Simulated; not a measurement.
# MoIr3: from a guess to a relaxed structure, part 2 of 3

The task: take a trial cell of MoIr3 to zero force and stress.

DFT PBE, scalar-relativistic, plane waves, PAW. Earlier steps stand in the parts before.

### 4 Spin check on a coarse mesh

input.yaml reads:

```yaml
crystal:
  lattice:
    - [0.0, 3.1171328267, 3.1171328267]
    - [3.1171328267, 0.0, 3.1171328267]
    - [3.1171328267, 3.1171328267, 0.0]
  atoms:
    - { symbol: Mo, position: [0.0, 0.0, 0.0], spin: 1.0 }
    - { symbol: Ir, position: [0.25, 0.25, 0.25], spin: 1.0 }
    - { symbol: Ir, position: [0.75, 0.75, 0.75], spin: 1.0 }
    - { symbol: Ir, position: [0.5, 0.5, 0.5], spin: 1.0 }
basis:
  ecutwfc: 420
kpoints:
  mp_grid: { grid: [6, 6, 6] }
hamiltonian:
  xc: pbe
scf:
  occupations: { method: gaussian, width: 0.1 }
  lower_state_search: "off"
output:
  forces: true
  stress: true
  eigenvalues: true
  populations: true
magnetization:
  spin_polarized: true
```

On the command line:

```bash
dft run input.yaml --threads 1 --pin off --max-ram 2560MiB --backend cpu --events-out ev --progress --plain --runs-dir out
```

What it wrote, shortened:

```text
[...]
SCF converged after 16 iterations
Magnetization: -0.0000 μB (32.5000 up, 32.5000 down)
Absolute magnetization: 0.0000 μB (∫|ρ↑−ρ↓|, with the PAW one-centre terms)
Spin contamination: 0.0000 ħ² per cell (⟨S²⟩ above its minimum at these occupations)
[...]
        0.322940       0.000000      -0.000000
       -0.000000       0.322940      -0.000000
        0.000000       0.000000       0.322940
  P = ⅓ Tr σ = 0.3229 GPa (3.229 kbar)
--- Band table (eV; the first three rows and the last of 32) ---
[...]
--- Löwdin populations: 4 sites ---
  site symbol       q [e]    m [muB]
     0     Mo     14.0573     0.0000
     1     Ir     16.7311    -0.0000
     2     Ir     16.7311    -0.0000
     3     Ir     16.8560    -0.0000
  spilling = 0.009608 (of n_electrons = 65.000000)
```

Run time: 9.4 s. Hardware: 1 thread of Intel Xeon Platinum 8259CL at 2.50GHz (Skylake/Cascade Lake), shared host; peak memory 0.43 GiB.

Site by site:

| atom | Löwdin electrons |
| --- | --- |
| Mo1 | 14.06 |
| Ir2 | 16.73 |
| Ir3 | 16.73 |
| Ir4 | 16.86 |

The Löwdin counts miss 0.62 of the 65 electrons, which the atomic orbitals do not span, so they are no charges.

The same cell is solved with trial moments on Ir and Mo. The largest site moment that stays is 0.00 μB and the cell's total 0.00 μB. The workflow keeps spin only above 0.25 μB on a site, so the next run goes without spin.

### 5 Full relaxation

The end of the coarse run is made exact in the group found at a tolerance of 0.06 Å and reduced to its primitive cell.

input.yaml reads:

```yaml
crystal:
  lattice:
    - [0.0, 3.1171328267, 3.1171328267]
    - [3.1171328267, 0.0, 3.1171328267]
    - [3.1171328267, 3.1171328267, 0.0]
  atoms:
    - { symbol: Mo, position: [0.0, 0.0, 0.0] }
    - { symbol: Ir, position: [0.25, 0.25, 0.25] }
    - { symbol: Ir, position: [0.75, 0.75, 0.75] }
    - { symbol: Ir, position: [0.5, 0.5, 0.5] }
basis:
  ecutwfc: 420
kpoints:
  mp_grid: { grid: [14, 14, 14] }
hamiltonian:
  xc: pbe
scf:
  occupations: { method: gaussian, width: 0.1 }
output:
  forces: true
  stress: true
  eigenvalues: true
  write_density: true
  write_potential: true
  elf: true
  volumetric_format: npy
relax:
  adjacent_minimum: "off"
  f_tol: 0.01
  max_steps: 80
  cell: { stress_tol: 0.05 }
```

On the command line:

```bash
dft run input.yaml --threads 1 --pin off --max-ram 2560MiB --backend cpu --events-out ev --progress --plain --runs-dir out
```

What it wrote:

```text
Warning: RAYON_NUM_THREADS=1 ignored (pool sized by the plan → 1); use --threads N
[... 9 set-up lines as earlier in the session ...]
Crystal: 4 atoms, lattice volume = 60.575 Å³
Basis set: ecut = 420 eV, 1243 PW (Γ), exchange–correlation on 60×60×60 points (8 copies of the dense FFT grid, shifted against one another)
Bands: 39, of which v1, the nominal top of the filled ones, is band 33 counted from 1 (32 counted from 0)
[... 1 set-up line as earlier in the session ...]
Space group: Fm-3m (ITA 225), of the structure as read, at distance tolerance 3.9e-5 Å
k-points: 104 of 2744
[... 8 set-up lines as earlier in the session ...]
SCF iter   1: F=—  HF=-40760.710788 eV  |F-HF|=—  |Δ(HF+E_count)|=         —  Δρ=1.28e-2  dr2=1.62e-1  ethr=1.77e-3  ⟨swp⟩=5.2  Hψ=13216  notcnv=0
preconditioner: auto → Kerker (q_TF=auto, 2.761 Å⁻¹)  [metal: Δε(μ)=0.013 eV  Ē_g=5.402 eV  σ=0.100 eV  W_gap=0.08  n_scr=14 (ndim 8)  ℏωp=27.4 eV  f_vac=0.000  D(μ)=4.97/eV (n_scr^D=58)]
SCF iter   2: F=—  HF=-40760.704753 eV  |F-HF|=—  |Δ(HF+E_count)|=   6.04e-3  Δρ=6.24e-3  dr2=3.92e-2  ethr=2.49e-4  ⟨swp⟩=1.0  Hψ=4888  notcnv=0
SCF iter   3: F=—  HF=-40760.702592 eV  |F-HF|=—  |Δ(HF+E_count)|=   2.16e-3  Δρ=6.68e-4  dr2=1.78e-4  ethr=6.04e-5  ⟨swp⟩=1.6  Hψ=4082  notcnv=0
SCF iter   4: F=—  HF=-40760.702619 eV  |F-HF|=—  |Δ(HF+E_count)|=   2.68e-5  Δρ=1.25e-4  dr2=1.40e-5  ethr=2.73e-7  ⟨swp⟩=2.0  Hψ=5559  notcnv=0
SCF iter   5: F=—  HF=-40760.702616 eV  |F-HF|=—  |Δ(HF+E_count)|=   3.48e-6  Δρ=2.98e-5  dr2=5.45e-7  ethr=2.16e-8  ⟨swp⟩=1.0  Hψ=3930  notcnv=0
SCF iter   6: F=-40760.702616 eV  HF=-40760.702616 eV  |F-HF|=2.49e-9  |Δ(HF+E_count)|=   2.65e-8  Δρ=6.53e-6  dr2=9.84e-9  ethr=1.54e-10  ⟨swp⟩=10.5  Hψ=24377  notcnv=0
SCF 1 converged in 6 iterations: F = -40760.702616 eV  dr2 = 9.84e-9
relax step   1: F+E_penalty+E_count = -40760.70261560 eV  Δ(F+E_penalty+E_count) = +0.000e0 eV  max|allowed force component| = 4.163e-17 eV/Å  Δτ_max = 0.0000 Å  P = +0.360 GPa  Ω = 60.575 Å³  (6 SCF iters, dr2 threshold 1.00e-7 eV, accepted)
Crystal: 4 atoms, lattice volume = 60.806 Å³
[... 2 set-up lines as earlier in the session ...]
iter 1 solved again at ethr=5.51e-8 eV; its pass at ethr=3.10e-3 eV (dr2=3.58e-5 eV) is discarded
SCF iter   1: F=—  HF=-40760.702221 eV  |F-HF|=—  |Δ(HF+E_count)|=         —  Δρ=2.23e-4  dr2=3.57e-5  ethr=5.51e-8  ⟨swp⟩=2.0  Hψ=16372  notcnv=0
preconditioner: auto → Kerker (q_TF=auto, 2.759 Å⁻¹)  [metal: Δε(μ)=0.007 eV  Ē_g=5.344 eV  σ=0.100 eV  W_gap=0.04  n_scr=14 (ndim 8)  ℏωp=27.4 eV  f_vac=0.000  D(μ)=5.42/eV (n_scr^D=58)]
SCF iter   2: F=—  HF=-40760.702217 eV  |F-HF|=—  |Δ(HF+E_count)|=   3.95e-6  Δρ=1.29e-4  dr2=1.34e-5  ethr=5.49e-8  ⟨swp⟩=1.0  Hψ=4056  notcnv=0
SCF iter   3: F=—  HF=-40760.702217 eV  |F-HF|=—  |Δ(HF+E_count)|=   6.80e-7  Δρ=1.89e-5  dr2=4.23e-7  ethr=2.07e-8  ⟨swp⟩=1.3  Hψ=4098  notcnv=0
iter 4 did not close the SCF: its close was put off for the readings that it lacked (scf_convergence_deferred on its scf_iter line)
SCF iter   4: F=-40760.702217 eV  HF=-40760.702217 eV  |F-HF|=1.41e-9  |Δ(HF+E_count)|=   3.59e-8  Δρ=2.85e-6  dr2=3.81e-9  ethr=6.51e-10  ⟨swp⟩=1.4  Hψ=4117  notcnv=0
iter 5 did not close the SCF: its close was put off for the readings that it lacked (scf_convergence_deferred on its scf_iter line)
SCF iter   5: F=-40760.702217 eV  HF=-40760.702217 eV  |F-HF|=9.46e-11  |Δ(HF+E_count)|=  5.24e-10  Δρ=6.48e-7  dr2=2.09e-10  ethr=5.85e-12  ⟨swp⟩=2.0  Hψ=5926  notcnv=0
SCF iter   6: F=-40760.702217 eV  HF=-40760.702217 eV  |F-HF|=7.28e-12  |Δ(HF+E_count)|=  1.46e-11  Δρ=1.39e-7  dr2=8.36e-12  ethr=1.00e-12  ⟨swp⟩=3.4  Hψ=17495  notcnv=0
SCF 2 converged in 6 iterations: F = -40760.702217 eV  dr2 = 8.36e-12
relax step   2: F+E_penalty+E_count = -40760.70221668 eV  Δ(F+E_penalty+E_count) = +3.989e-4 eV  max|allowed force component| = 1.527e-16 eV/Å  Δτ_max = 0.0000 Å  P = -0.774 GPa  Ω = 60.806 Å³  energy of the carried Pulay correction = -9.812e-5 eV  (6 SCF iters, dr2 threshold 3.24e-7 eV, rejected (line search))
Crystal: 4 atoms, lattice volume = 60.648 Å³
iter 1 solved again at ethr=2.48e-8 eV; its pass at ethr=3.10e-3 eV (dr2=1.61e-5 eV) is discarded
SCF iter   1: F=—  HF=-40760.702668 eV  |F-HF|=—  |Δ(HF+E_count)|=         —  Δρ=1.51e-4  dr2=1.65e-5  ethr=2.48e-8  ⟨swp⟩=2.0  Hψ=16382  notcnv=0
preconditioner: auto → Kerker (q_TF=auto, 2.760 Å⁻¹)  [metal: Δε(μ)=0.007 eV  Ē_g=5.364 eV  σ=0.100 eV  W_gap=0.04  n_scr=14 (ndim 8)  ℏωp=27.4 eV  f_vac=0.000  D(μ)=5.39/eV (n_scr^D=58)]
SCF iter   2: F=—  HF=-40760.702665 eV  |F-HF|=—  |Δ(HF+E_count)|=   3.01e-6  Δρ=8.74e-5  dr2=6.17e-6  ethr=2.48e-8  ⟨swp⟩=1.0  Hψ=4056  notcnv=0
SCF iter   3: F=—  HF=-40760.702666 eV  |F-HF|=—  |Δ(HF+E_count)|=   1.39e-6  Δρ=1.28e-5  dr2=1.92e-7  ethr=9.49e-9  ⟨swp⟩=1.3  Hψ=4097  notcnv=0
SCF iter   4: F=—  HF=-40760.702666 eV  |F-HF|=—  |Δ(HF+E_count)|=   1.59e-8  Δρ=1.94e-6  dr2=1.56e-9  ethr=2.95e-10  ⟨swp⟩=1.5  Hψ=4131  notcnv=0
SCF iter   5: F=—  HF=-40760.702666 eV  |F-HF|=—  |Δ(HF+E_count)|=  2.76e-10  Δρ=4.30e-7  dr2=8.88e-11  ethr=2.39e-12  ⟨swp⟩=2.1  Hψ=6239  notcnv=0
SCF iter   6: F=-40760.702666 eV  HF=-40760.702666 eV  |F-HF|=7.28e-12  |Δ(HF+E_count)|=  2.18e-11  Δρ=1.06e-7  dr2=4.40e-12  ethr=1.00e-12  ⟨swp⟩=5.0  Hψ=16389  notcnv=0
SCF 3 converged in 6 iterations: F = -40760.702666 eV  dr2 = 4.40e-12
relax step   3: F+E_penalty+E_count = -40760.70266591 eV  Δ(F+E_penalty+E_count) = -5.031e-5 eV  max|allowed force component| = 1.006e-16 eV/Å  Δτ_max = 0.0000 Å  P = -0.002 GPa  Ω = 60.648 Å³  energy of the carried Pulay correction = -3.110e-5 eV  (6 SCF iters, accepted)
[... 1 set-up line as earlier in the session ...]
iter 1 solved again at ethr=7.67e-8 eV; its pass at ethr=3.10e-3 eV (dr2=4.99e-5 eV) is discarded
SCF iter   1: F=—  HF=-40760.702700 eV  |F-HF|=—  |Δ(HF+E_count)|=         —  Δρ=3.92e-6  dr2=1.87e-9  ethr=7.67e-8  ⟨swp⟩=3.0  Hψ=23192  notcnv=0
eigensolver tolerance schedule: the retry pair's looser diagonalisation over-reported the residual by 26604.14 of it (diagonalisation noise at 1.93 of the residual, at the tolerance the schedule requests for it); recorded, not acted on — ethr = c·dr2/N_el stays at c = 1.0e-1
SCF iter   2: F=—  HF=-40760.702700 eV  |F-HF|=—  |Δ(HF+E_count)|=   3.13e-7  Δρ=2.08e-6  dr2=4.32e-10  ethr=2.88e-12  ⟨swp⟩=3.1  Hψ=9180  notcnv=0
iter 3 did not close the SCF: its close was put off for the readings that it lacked (scf_convergence_deferred on its scf_iter line)
SCF iter   3: F=-40760.702700 eV  HF=-40760.702700 eV  |F-HF|=0.00e0  |Δ(HF+E_count)|=  5.09e-11  Δρ=5.19e-7  dr2=2.87e-11  ethr=1.00e-12  ⟨swp⟩=2.9  Hψ=7415  notcnv=0
iter 4 did not close the SCF: its close was put off for the readings that it lacked (scf_convergence_deferred on its scf_iter line)
SCF iter   4: F=-40760.702700 eV  HF=-40760.702700 eV  |F-HF|=1.46e-11  |Δ(HF+E_count)|=  1.46e-11  Δρ=5.47e-8  dr2=2.13e-12  ethr=1.00e-12  ⟨swp⟩=1.0  Hψ=4056  notcnv=0
iter 5 did not close the SCF: its close was put off for the readings that it lacked (scf_convergence_deferred on its scf_iter line)
SCF iter   5: F=-40760.702700 eV  HF=-40760.702700 eV  |F-HF|=7.28e-12  |Δ(HF+E_count)|=  2.18e-11  Δρ=1.75e-8  dr2=2.02e-13  ethr=1.00e-12  ⟨swp⟩=1.0  Hψ=4056  notcnv=0
iter 6 did not close the SCF: its close was put off for the readings that it lacked (scf_convergence_deferred on its scf_iter line)
SCF iter   6: F=-40760.702700 eV  HF=-40760.702700 eV  |F-HF|=7.28e-12  |Δ(HF+E_count)|=  7.28e-12  Δρ=2.80e-9  dr2=5.21e-15  ethr=1.00e-12  ⟨swp⟩=1.0  Hψ=4056  notcnv=0
SCF iter   7: F=-40760.702700 eV  HF=-40760.702700 eV  |F-HF|=1.46e-11  |Δ(HF+E_count)|=  1.46e-11  Δρ=4.28e-10  dr2=4.27e-17  ethr=1.00e-12  ⟨swp⟩=2.0  Hψ=10345  notcnv=0
SCF 4 converged in 7 iterations: F = -40760.702700 eV  dr2 = 4.27e-17
relax step   4: F+E_penalty+E_count = -40760.70270011 eV  Δ(F+E_penalty+E_count) = -3.419e-5 eV  max|allowed force component| = 8.789e-17 eV/Å  Δτ_max = 0.0000 Å  P = -0.003 GPa  Ω = 60.648 Å³  stress off target by 2.78e-3 GPa  SCF on the basis re-selected at this cell (its energy is not comparable with the rows above)  (7 SCF iters)
basis re-selected at this cell: Δ(F+E_penalty+E_count) = -3.419e-5 eV, ΔP = -0.001 GPa vs the last step (what re-selecting the basis moved, of the pressure what is left beyond the Pulay correction that the steps carried, after the strain that the cell walked since its last selection, with what the two solves' SCF thresholds leave and, on support functions, any second-order correction that the steps lacked; it is no measure of the basis error at this ecutwfc). This SCF's stress stands 2.78e-3 GPa from its target on what of the cell is left free (relax.cell.stress_tol is 5.00e-2 GPa) and its largest allowed force component is 8.79e-17 eV/Å (relax.f_tol is 1.00e-2 eV/Å): within both
SCF converged after 7 iterations
Free energy (F): -40760.702700 eV
Harris-Foulkes:  -40760.702700 eV  (|F-HF|=1.46e-11)
Internal energy: -40760.675747 eV  (E = F + TS)
E sigma→0 (E₀):  -40760.689224 eV
Entropy (-TS):   -0.026953 eV (-6.738 meV/atom)
Fermi energy:    23.098122 eV
--- Per-component energies (eV) ---
  E_band       = -383.368036
  E_kinetic    = 2308.217275
  E_local      = -4252.276126  (includes V_loc(G=0)·N_el)
  E_nonlocal   = 361.744554
  E_hartree    = 1583.121511
  E_xc         = -985.929747
  E_vxc        = -1127.270772  (∫ρ·V_xc dr)
  E_paw        = -30871.811180  (= ΣΔE_a)
  E_vpaw       = -840.026212  (= ΣTr[D̂ρ^β])
  E_aug_tail   = 0.000221  (compensation charges beyond the density's cutoff)
  E_ewald      = -8903.742256
  E_smearing   = -0.026953  (= −TS)
  E_closure    = 0.000000  (closes the sum)
  Σ components = -40760.702700   (vs F -40760.702700, Δ=0.00e0)
--- Forces (eV/Å), atoms counted from 1 ---
  atom   1  Mo    -0.00000000     0.00000000     0.00000000
  atom   2  Ir    -0.00000000    -0.00000000    -0.00000000
  atom   3  Ir     0.00000000     0.00000000     0.00000000
  atom   4  Ir     0.00000000    -0.00000000     0.00000000
  max |Σ_I F_I| component: 5.55e-17 eV/Å
--- Stress (GPa, compression-positive) ---
       -0.002782       0.000000      -0.000000
        0.000000      -0.002782       0.000000
       -0.000000       0.000000      -0.002782
  P = ⅓ Tr σ = -0.0028 GPa (-0.028 kbar)
--- Band table (eV; the first three rows and the last of 104) ---
  k-point 0: bands = ["-69.1835", "-69.1723", "-68.7343", "-38.4704", "-26.1091", "-26.1091", "-26.1091", "-26.0922", "-26.0922", "-26.0922", "-25.5881", "-25.5881", "-25.5881", "-12.5305", "-12.5305", "-12.5305", "13.4740", "16.6417", "16.6417", "18.8160", "18.8160", "18.8160", "19.1014", "19.1014", "19.1014", "20.1902", "20.1902", "20.1902", "22.8285", "22.8285", "23.0454", "23.0454", "24.6506", "24.6506", "25.2470", "25.2470", "25.2470", "28.0778", "30.4398"]
  k-point 1: bands = ["-69.1833", "-69.1724", "-68.7344", "-38.4705", "-26.1200", "-26.1126", "-26.1126", "-26.0895", "-26.0895", "-26.0798", "-25.5893", "-25.5872", "-25.5872", "-12.5309", "-12.5304", "-12.5304", "13.5588", "16.6952", "16.6952", "18.5481", "18.7410", "18.7410", "19.1754", "19.1754", "19.2622", "20.1651", "20.1651", "20.2656", "22.8039", "22.8039", "23.0438", "23.0438", "24.6150", "24.6150", "24.8814", "25.1842", "25.1842", "28.2289", "30.2743"]
  k-point 2: bands = ["-69.1827", "-69.1727", "-68.7346", "-38.4707", "-26.1328", "-26.1199", "-26.1199", "-26.0847", "-26.0847", "-26.0633", "-25.5928", "-25.5848", "-25.5848", "-12.5322", "-12.5300", "-12.5300", "13.8073", "16.8531", "16.8531", "18.1776", "18.6238", "18.6238", "19.2851", "19.2851", "19.3314", "20.0864", "20.0864", "20.4838", "22.7444", "22.7444", "23.0396", "23.0396", "23.9760", "24.5086", "24.5086", "25.0166", "25.0166", "28.6265", "30.0835"]
  k-point 103: bands = ["-69.1769", "-69.1763", "-68.7368", "-38.4722", "-26.2060", "-26.1457", "-26.1256", "-26.1051", "-26.0202", "-26.0182", "-25.6050", "-25.5850", "-25.5562", "-12.5362", "-12.5315", "-12.5244", "16.6537", "16.7066", "16.9327", "17.4953", "18.8211", "18.8593", "19.2977", "19.4489", "19.5386", "19.9238", "20.1819", "20.9232", "21.9234", "22.0558", "22.2936", "22.5475", "23.8178", "24.0879", "24.1582", "24.5899", "25.0362", "25.0710", "25.2373"]
--- Relaxed structure (3 steps of the walk, 2 accepted, 1 SCFs on fresh bases) ---
  F+E_penalty+E_count = -40760.70270011 eV   max|allowed force component| = 8.789e-17 eV/Å   (the final SCF, on the basis selected at the relaxed cell)
  cell:  # Å, volume = 60.6483 Å³
    - [-1.2738430082238974e-35, 3.118383253765393, 3.118383253765393]
    - [3.118383253765393, 6.369215041119487e-36, 3.118383253765393]
    - [3.118383253765393, 3.118383253765393, 6.369215041119487e-36]
  atoms:
    - { symbol: Mo, position: [-9.268675283416487e-36, 7.132989475248777e-36, 9.278731484985259e-36] }
    - { symbol: Ir, position: [0.25, 0.25, 0.25] }
    - { symbol: Ir, position: [0.75, 0.75, 0.75] }
    - { symbol: Ir, position: [0.5, 0.5, 0.5] }
```

It took 62 s on 1 thread of Intel Xeon Platinum 8259CL at 2.50GHz (Skylake/Cascade Lake), shared host; peak memory 0.55 GiB.

Step by step:

| step | E - E(step 1) (eV/cell) | largest force component (eV/Å) | pressure (GPa) | volume (Å³) |
| --- | --- | --- | --- | --- |
| 1 | 0.0000 | 0.0000 | 0.36 | 60.58 |
| 2 | 0.0004 | 0.0000 | -0.77 | 60.81 |
| 3 | 0.0000 | 0.0000 | 0.00 | 60.65 |
| 4 | -0.0001 | 0.0000 | 0.00 | 60.65 |

Step 1 is the start. Step 4 repeats the geometry before it on a plane-wave basis chosen anew for that cell, so its energy need not be comparable with the rows above. Step 2 was tried and not accepted.

Lengths and angles in the start's conventional setting:

|  | before | after | change |
| --- | --- | --- | --- |
| a (Å) | 6.234 | 6.237 | 0.0 % |
| b (Å) | 6.234 | 6.237 | 0.0 % |
| c (Å) | 6.234 | 6.237 | 0.0 % |
| volume (Å³/atom) | 15.14 | 15.16 | +0.1 % |
| shortest distance (Å) | 2.700 | 2.701 | 0.0 % |
| space group (0.01 Å) | Fm-3m | Fm-3m | same |

The run keeps the 48 symmetry operations of the start, so it could not have lowered the symmetry.

Axes a, b and c in the maps are those of this run's conventional cell (a, b, c = 6.237, 6.237, 6.237 Å).

Density in a lattice plane of the grid's cell (edges 6.24 and 6.24 Å, at 0.000 of the third edge), which holds Mo and Ir.

Ten even steps from ' ' (0.24 e/Å³) to '@' (8.99 e/Å³):
```
****--..          ..++%%@@%%++..          ..--**
--::..              ::--++--::              ..::
                        ..                      
                                                
                                                
                                                
..                                              
++--::              ..::--::..              ::--
@@%%++..          ..--******--..          ..++%%
@@@@**::          ..==##**##==..          ::**@@
@@%%++..          ..--******--..          ..++%%
++--::              ..::--::..              ::--
..                                              
                                                
                                                
                                                
                        ..                      
--::..              ::--++--::              ..::
****--..          ..++%%@@%%++..          ..--**
**##==..          ::**@@@@@@**::          ..==##
```
Columns run along the first of these edges and rows up along the second, over one cell in 24 and 20 even steps from the bottom left corner. Atoms in the plane (fractional): Mo at (0.00, 0.00), Mo at (0.50, 0.50), Ir at (0.00, 0.50), Ir at (0.50, 1.00).

ELF in the same plane.

Ten even steps from ' ' (0.14) to '@' (0.70):
```
##@@@@==    ::::::++%%%%##%%%%++::::::    ++@@@@
@@%%**::  ..::::::::++%%@@%%++::::::::..  ::**%%
..........::::::::..::--==--::..::::::::..  ....
    ..::::::::::::::::::--::::::::::::::::::..  
::::::::::::::::::::::::::::::::::::::::::::::::
--::::::::::::::::::..      ..::::::::::::::::::
==--::..::::::::..............  ..::::::::..::--
@@%%++::::::::..  ::**%%@@%%**::  ..::::::::++%%
##%%%%++::::::    ==@@@@##@@@@++    ::::::++%%%%
::**@@##----::    ++@@**..**@@++    ::----##@@**
##%%%%++::::::    ++@@@@##@@@@==    ::::::++%%%%
@@%%++::::::::..  ::**%%@@%%**::  ..::::::::++%%
==--::..::::::::..  ..............::::::::..::--
--::::::::::::::::::..      ..::::::::::::::::::
::::::::::::::::::::::::::::::::::::::::::::::::
    ..::::::::::::::::::--::::::::::::::::::..  
......  ..::::::::..::--==--::..::::::::........
@@%%**::  ..::::::::++%%@@%%++::::::::..  ::**%%
##@@@@++    ::::::++%%%%##%%%%++::::::    ==@@@@
..**@@++    ::----##@@**::**@@##----::    ++@@**
```
Columns run along the first of these edges and rows up along the second, over one cell in 24 and 20 even steps from the bottom left corner. Atoms in the plane (fractional): Mo at (0.00, 0.00), Mo at (0.50, 0.50), Ir at (0.00, 0.50), Ir at (0.50, 1.00).

Both are smooth fields of the valence electrons: close to the nuclei they are not physical.

(Continued in part 3 of 3.)
